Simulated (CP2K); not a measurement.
**PM3 run of C2H3ClSi (SMILES ClC1=C[SiH2]1)**

Aim: the energy change on altering one bond length of C2H3ClSi at PM3, from 2 runs. 

Program for the calculation: CP2K 2026.2.

2 further runs of the same task are left out: 2 set aside as unsound or not needed.

## Step 1: The molecule

C2H3ClSi: 7 atoms, total charge 0, spin state singlet. As SMILES, `ClC1=C[SiH2]1`. The shape is that of a PBE0-D4/def2-TZVP optimisation.

Bond lengths: Cl1–C2 1.700 Å, C2–C3 1.327 Å, C2–Si4 1.804 Å, C3–Si4 1.819 Å, C3–H5 1.082 Å, Si4–H6 1.482 Å, Si4–H7 1.482 Å. Some angles: Cl1–C2–C3 135.8°, Cl1–C2–Si4 155.1°, C3–C2–Si4 69.2°, C2–C3–Si4 67.9°, C2–Si4–C3 43.0°, C2–C3–H5 137.0°, Si4–C3–H5 155.1°, C2–Si4–H6 121.6°, C2–Si4–H7 121.6°, C3–Si4–H6 121.6°.

## Step 2: The energy at PM3

calc.inp reads:

```
&GLOBAL
   PROJECT calc
   RUN_TYPE ENERGY
   PRINT_LEVEL MEDIUM
&END

&FORCE_EVAL
   METHOD QS
   &DFT
      CHARGE 0
      MULTIPLICITY 1
      ! Quickstep
      &QS
         METHOD PM3
         EPS_DEFAULT 1.0E-10
         &SE
            &COULOMB
               CUTOFF [angstrom] 50
               RC_RANGE [angstrom] 0
            &END
            &EXCHANGE
               CUTOFF [angstrom] 50
               RC_RANGE [angstrom] 0
            &END
         &END
      &END
      &POISSON
         PERIODIC NONE
         POISSON_SOLVER ANALYTIC
      &END
      ! SCF settings
      &SCF
         SCF_GUESS ATOMIC
         EPS_SCF 1.0E-07
         MAX_SCF 40
         &OT ON
            MINIMIZER DIIS
            PRECONDITIONER FULL_ALL
         &END
         &OUTER_SCF
            EPS_SCF 1.0E-07
            MAX_SCF 10
         &END
      &END
      &PRINT
         &MOMENTS
            PERIODIC F
            REFERENCE COM
            MAX_MOMENT 1
         &END
         &MO_CUBES
            NLUMO 3
            NHOMO -1
            WRITE_CUBE F
         &END
         &HIRSHFELD OFF
         &END
      &END
   &END
   &SUBSYS
      &CELL
         ABC [angstrom] 12.9 14.3 12.8
         PERIODIC NONE
      &END
      &COORD
         Cl    -1.169200    -2.293300     0.411500
         C     -0.358000    -0.819900     0.163200
         C      0.836800    -0.330000     0.466700
         Si    -0.185900     0.871600    -0.438900
         H      1.727500    -0.673800     0.975600
         H     -0.837800     2.011300     0.248800
         H      0.047800     1.166200    -1.872600
      &END
      &TOPOLOGY
         &CENTER_COORDINATES
         &END
      &END
   &END
&END
```

The run is started by

```console
OMP_NUM_THREADS=1 cp2k.psmp -i calc.inp > calc.out 2>&1
```

The log of the run:

```text
CP2K| version string:                                       CP2K version 2026.2
[...]
 GLOBAL| Method name                                                        CP2K
[...]
 GLOBAL| Run type                                                         ENERGY
[...]
                             - Atoms:                                          7
[...]
                             - Spherical basis functions:                     19
[...]
 Number of electrons:                                                         22
[...]
     1 OT DIIS     0.15E+00    0.0     0.38751601       -19.8003992158 -1.98E+01
[...]
    10 OT DIIS     0.15E+00    0.0     0.00000008       -24.6125189998 -6.00E-13
  *** SCF run converged in    10 steps ***
  Core-core repulsion energy [eV]:                           1041.19619450032110
  Core Hamiltonian energy [eV]:                              -996.39627346596785
  Two-electron integral energy [eV]:                        -1429.08124643177257
  Electronic energy [eV]:                                   -1710.93689668185402
  Total energy [eV]:                                         -669.74070218153304
  Atomic reference energy [eV]:                               672.21937068130114
  Heat of formation [kcal/mol]:                                57.15945802705758
[...]
 SE_DIPOLE| Moment [Debye]         -0.42189852      -0.74882147       0.12217907
 SE_DIPOLE| Derivative [a.u.]       0.00000000       0.00000000       0.00000000
 *** WARNING in qs_scf_post_se.F:140 :: Printing of MO cube files not ***
 *** implemented for Semi-Empirical method.                           ***
 ENERGY| Total FORCE_EVAL ( QS ) energy [hartree]            -24.612518999843740
[...]
```

Wall time 0.48 s (1 thread of Arm Neoverse V2, shared host).

## Step 3: The distorted shape

molecule.inp reads:

```
&FORCE_EVAL
  METHOD QUICKSTEP
  &DFT
    &QS
      METHOD PM3
      EPS_DEFAULT 1.0E-10
      &SE
        &COULOMB
          CUTOFF [angstrom] 50
          RC_RANGE [angstrom] 0
        &END COULOMB
        &EXCHANGE
          CUTOFF [angstrom] 50
          RC_RANGE [angstrom] 0
        &END EXCHANGE
      &END SE
    &END QS
    &POISSON
      PERIODIC NONE
      POISSON_SOLVER ANALYTIC
    &END POISSON
    # self-consistent field
    &SCF
      SCF_GUESS ATOMIC
      EPS_SCF 1.0E-07
      MAX_SCF 40
      &OT
        MINIMIZER DIIS
        PRECONDITIONER FULL_ALL
      &END OT
      &OUTER_SCF
        EPS_SCF 1.0E-07
        MAX_SCF 10
      &END OUTER_SCF
    &END SCF
    &PRINT
      &MOMENTS
        PERIODIC F
        REFERENCE COM
        MAX_MOMENT 1
      &END MOMENTS
      &MO_CUBES
        NLUMO 3
        NHOMO -1
        WRITE_CUBE F
      &END MO_CUBES
      &HIRSHFELD OFF
      &END HIRSHFELD
    &END PRINT
  &END DFT
  &SUBSYS
    # vacuum box
    &CELL
      ABC 13.6 14.3 13.3
      PERIODIC NONE
    &END CELL
    &COORD
      Cl    -1.881732    -2.018271     0.004396
      C     -1.070532    -0.544871    -0.243904
      C      0.124268    -0.054971     0.059596
      Si    -0.898432     1.146629    -0.846004
      H      1.727500    -0.673800     0.975600
      H     -1.550332     2.286329    -0.158304
      H     -0.664732     1.441229    -2.279704
    &END COORD
    &TOPOLOGY
      &CENTER_COORDINATES
      &END CENTER_COORDINATES
    &END TOPOLOGY
  &END SUBSYS
&END FORCE_EVAL
&GLOBAL
  PROJECT molecule
  RUN_TYPE ENERGY
  PRINT_LEVEL MEDIUM
&END GLOBAL
```

The run is started by

```console
OMP_NUM_THREADS=1 cp2k.psmp -i molecule.inp -o molecule.out
```

The log of the run:

```text
CP2K| version string:                                       CP2K version 2026.2
[...]
 GLOBAL| Method name                                                        CP2K
[...]
 GLOBAL| Run type                                                         ENERGY
[...]
                             - Atoms:                                          7
[...]
                             - Spherical basis functions:                     19
[...]
 Number of electrons:                                                         22
[...]
     1 OT DIIS     0.15E+00    0.0     0.37486072       -19.9461608223 -1.99E+01
[...]
    10 OT DIIS     0.15E+00    0.0     0.00000008       -24.4513288021 -5.15E-13
  *** SCF run converged in    10 steps ***
  Core-core repulsion energy [eV]:                           1012.92814499044937
  Core Hamiltonian energy [eV]:                              -990.19727807716492
  Two-electron integral energy [eV]:                        -1376.17072149986438
  Electronic energy [eV]:                                   -1678.28263882709712
  Total energy [eV]:                                         -665.35449383664775
  Atomic reference energy [eV]:                               672.21937068130114
  Heat of formation [kcal/mol]:                               158.30783337892612
[...]
 SE_DIPOLE| Moment [Debye]         -0.51854906      -0.81541569       0.10836661
 SE_DIPOLE| Derivative [a.u.]       0.00000000       0.00000000       0.00000000
 *** WARNING in qs_scf_post_se.F:140 :: Printing of MO cube files not ***
 *** implemented for Semi-Empirical method.                           ***
 ENERGY| Total FORCE_EVAL ( QS ) energy [hartree]            -24.451328802093894
[...]
```

It took 0.48 s on 1 thread of Arm Neoverse V2, shared host.

## Step 4: Summary of results

At PM3:

```
                                                         quantity           value
                                        first shape: total energy    -24.61252 Eh
                                       first shape: dipole moment          0.87 D
                                   first shape: heat of formation   57.2 kcal/mol
                                    distorted shape: total energy    -24.45133 Eh
                                   distorted shape: dipole moment          0.97 D
                               distorted shape: heat of formation  158.3 kcal/mol
energy change with the C3–H5 bond stretched from 1.082 to 1.947 Å        4.386 eV
```

One bond (distorted shape) is far stretched, which a spin-restricted single reference describes badly. With the C3–H5 bond stretched from 1.082 to 1.947 Å the energy rises by 4.39 eV (423 kJ/mol). The first shape isn't relaxed at this level, so the change isn't measured from a minimum. A restricted reference can't describe the breaking bond well at this length.
